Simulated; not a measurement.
# Be32BC15: the cost of one run

Computed with an electronic-structure code (DFT PBE, scalar-relativistic, plane waves, PAW, unless a step's input says otherwise).

2 further runs of the same task are left out: 2 set aside as unsound or not needed.

## Step 1: The system as given

The structure is cubic, space group Fm-3m (No. 225). The conventional cell has a = 4.328 Å, b = 4.328 Å, c = 4.328 Å, α = 90.00°, β = 90.00°, γ = 90.00°. Around Be (site symmetry -43m) lie 4 C at 1.87 Å. Around C (site symmetry m-3m) lie 8 Be at 1.87 Å.

Structure file:

```
CELL_PARAMETERS angstrom
0.00000 2.16420 2.16420
2.16420 0.00000 2.16420
2.16420 2.16420 0.00000
ATOMIC_POSITIONS crystal
Be 0.75000 0.75000 0.75000
Be 0.25000 0.25000 0.25000
C 0.00000 0.00000 0.00000
```

It goes back to an entry of the Materials Project.

This cell was relaxed beforehand with the same method: volume 6.76 Å³/atom, gap on the mesh 1.17 eV.

The host's static dielectric tensor, from an earlier linear-response run, has a mean of 14.92.

The perfect supercell (rows -3 1 1; 1 1 -3; 1 -3 1 in vectors of this cell) was computed beforehand with the same settings: E(σ→0) = -6994.8293 eV for 48 atoms, gap 2.94 eV on its own mesh.

## Step 2: The defect cell

The atom at (0.250, 0.750, 0.000) of the supercell is replaced. The other atoms start on their ideal sites. Its neighbours are 8 Be at 1.87 Å.

## Step 3: Charge state 0

input.yaml reads:

```yaml
crystal:
  lattice:
    - [4.3283951478, -4.3283951478, -4.3283951478]
    - [-4.3283951478, -4.3283951478, 4.3283951478]
    - [-4.3283951478, 4.3283951478, -4.3283951478]
  atoms:
    - { symbol: Be, position: [0.0, 0.25, 0.5] }
    - { symbol: Be, position: [0.0, 0.5, 0.25] }
    - { symbol: Be, position: [0.0, 0.75, 0.0], spin: 0.111 }
    - { symbol: Be, position: [0.75, 0.25, 0.75] }
    - { symbol: Be, position: [0.0, 0.0, 0.75] }
    - { symbol: Be, position: [0.75, 0.5, 0.5] }
    - { symbol: Be, position: [0.75, 0.75, 0.25] }
    - { symbol: Be, position: [0.5, 0.25, 0.0] }
    - { symbol: Be, position: [0.75, 0.0, 0.0] }
    - { symbol: Be, position: [0.5, 0.5, 0.75] }
    - { symbol: Be, position: [0.5, 0.75, 0.5] }
    - { symbol: Be, position: [0.25, 0.25, 0.25] }
    - { symbol: Be, position: [0.5, 0.0, 0.25], spin: 0.111 }
    - { symbol: Be, position: [0.25, 0.5, 0.0], spin: 0.111 }
    - { symbol: Be, position: [0.25, 0.75, 0.75], spin: 0.111 }
    - { symbol: Be, position: [0.25, 0.0, 0.5] }
    - { symbol: Be, position: [0.5, 0.75, 0.0], spin: 0.111 }
    - { symbol: Be, position: [0.5, 0.0, 0.75] }
    - { symbol: Be, position: [0.5, 0.25, 0.5] }
    - { symbol: Be, position: [0.25, 0.75, 0.25], spin: 0.111 }
    - { symbol: Be, position: [0.5, 0.5, 0.25] }
    - { symbol: Be, position: [0.25, 0.0, 0.0], spin: 0.111 }
    - { symbol: Be, position: [0.25, 0.25, 0.75] }
    - { symbol: Be, position: [0.0, 0.75, 0.5] }
    - { symbol: Be, position: [0.25, 0.5, 0.5] }
    - { symbol: Be, position: [0.0, 0.0, 0.25] }
    - { symbol: Be, position: [0.0, 0.25, 0.0] }
    - { symbol: Be, position: [0.75, 0.75, 0.75] }
    - { symbol: Be, position: [0.0, 0.5, 0.75], spin: 0.111 }
    - { symbol: Be, position: [0.75, 0.0, 0.5] }
    - { symbol: Be, position: [0.75, 0.25, 0.25] }
    - { symbol: Be, position: [0.75, 0.5, 0.0] }
    - { symbol: B, position: [0.25, 0.75, 0.0], spin: 0.111 }
    - { symbol: C, position: [0.25, 1.0, 0.75] }
    - { symbol: C, position: [0.25, 0.25, 0.5] }
    - { symbol: C, position: [0.0, 0.75, 0.25] }
    - { symbol: C, position: [0.25, 0.5, 0.25] }
    - { symbol: C, position: [1.0, 1.0, 1.0] }
    - { symbol: C, position: [0.0, 0.25, 0.75] }
    - { symbol: C, position: [0.75, 0.75, 0.5] }
    - { symbol: C, position: [0.0, 0.5, 0.5] }
    - { symbol: C, position: [0.75, 1.0, 0.25] }
    - { symbol: C, position: [0.75, 0.25, 0.0] }
    - { symbol: C, position: [0.5, 0.75, 0.75] }
    - { symbol: C, position: [0.75, 0.5, 0.75] }
    - { symbol: C, position: [0.5, 1.0, 0.5] }
    - { symbol: C, position: [0.5, 0.25, 0.25] }
    - { symbol: C, position: [0.5, 0.5, 0.0] }
  host:
    lattice:
      - [0.0, 2.1641975739, 2.1641975739]
      - [2.1641975739, 0.0, 2.1641975739]
      - [2.1641975739, 2.1641975739, 0.0]
    atoms:
      - { symbol: Be, position: [0.75, 0.75, 0.75] }
      - { symbol: Be, position: [0.25, 0.25, 0.25] }
      - { symbol: C, position: [0.0, 0.0, 0.0] }
basis:
  ecutwfc: 420
  xc_grid: 2
kpoints:
  mp_grid: { grid: [2, 2, 2], shift: [0.5, 0.5, 0.5] }
hamiltonian:
  xc: pbe
scf:
  occupations: { method: gaussian, width: 0.01 }
output:
  forces: true
  stress: false
  eigenvalues: true
  populations: true
  charged_corrections:
    defect_position: [0.25, 0.75, 0.0]
    epsilon: [[14.9226, 0.0, 0.0], [0.0, 14.9226, 0.0], [0.0, 0.0, 14.9226]]
  write_density: true
  write_potential: true
  elf: true
  volumetric_format: npy
magnetization:
  spin_polarized: true
relax:
  adjacent_minimum: "off"
  f_tol: 0.025
  max_steps: 45
```

Run with:

```bash
$ dft run input.yaml --threads 4 --pin off --max-ram 6144MiB --backend cpu --events-out ev --progress --plain --runs-dir out
```

Q: Estimate wall time and peak memory on 4 threads of Arm Neoverse V1, shared host.

About 21 s, with a peak of 1.1 GiB.
